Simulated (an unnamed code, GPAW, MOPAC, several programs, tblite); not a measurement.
# Many methods on one cell: PtSTe (Janus 2H monolayer)

A free-standing Janus 2H monolayer of PtSTe, relaxed with r2SCAN in the unnamed code, was computed with several methods. In-plane lattice: a = 3.862 Å, b = 3.862 Å, γ = 120.0°; thickness between the outer nuclei 2.64 Å. Pt has 3 Te at 2.59 Å and 3 S at 2.60 Å; S has 3 Pt at 2.60 Å and 1 Te at 2.64 Å; Te has 3 Pt at 2.59 Å and 1 S at 2.64 Å. Computed, not measured; no magnetism was allowed, and whether the structure is a known phase isn't checked.

```
Pt S Te
1.0
     3.86193    0.00000    0.00000
    -1.93096    3.34453    0.00000
     0.00000    0.00000   30.57570
Pt S Te
1 1 1
Direct
  0.33333 0.66667 0.29409
  0.66667 0.33333 0.33768
  0.66667 0.33333 0.25128
```
Periodic in the plane only; c spans the vacuum.

Gaps and times are for a single point on this cell. Times are rough, from shared hosts (Arm Neoverse V1), and each method has its own mesh and cell size. PM6 (MOPAC): levels, charges or heat of formation failed a check of plausibility, so no values are given. PM6 (MOPAC), PM7 (MOPAC), GFN1-xTB (tblite), GFN2-xTB (tblite) treat a cluster of cells at its zone centre, which samples few k points: where these miss a band edge, the gap comes out too large for that reason alone. Gaps from k meshes are read at a limited set of points (mesh, symmetry points, PBE's band edges), so each method's own least gap may be somewhat smaller. xTB and the PM methods were fitted mostly to molecules, and can miss a solid's gap by electronvolts. Minimal bases can be far off for gaps. GLLB-SC's gap includes the derivative discontinuity. d marks a direct gap, i an indirect one (no mark: not told apart), a dash a value that wasn't computed or didn't pass its checks.

```tsv
method	kind	gap (eV)	atoms computed	processor time
GFN1-xTB (tblite)	tight binding	0.17	27	–
GFN2-xTB (tblite)	tight binding	0	27	–
light PBE (260 eV and a coarse mesh)	light plane-wave	0.19 i	3	5.8 s
PBE/single zeta (GPAW)	small basis	0.17 i	3	–
PM7 (MOPAC)	semi-empirical	3.97	27	–
PM6 (MOPAC)	semi-empirical	–	27	–
PBE	semilocal	0.21 i	3	27 s
r2SCAN	semilocal	0.37 i	3	66 s
GLLB-SC (GPAW)	model potential	0.70	3	–
```

Against r2SCAN (0.37 eV) and with closed or daggered gaps left aside, the nearest gap at the points sampled is that of PBE (-0.16 eV) and the farthest that of PM7 (MOPAC) (+3.60 eV). r2SCAN is only a yardstick of convenience: semilocal gaps usually lie below measured ones, which GLLB-SC and hybrids aim to mend.

No spin-orbit coupling is included; it can move band edges with weight on the heavy atoms by tenths of an eV.
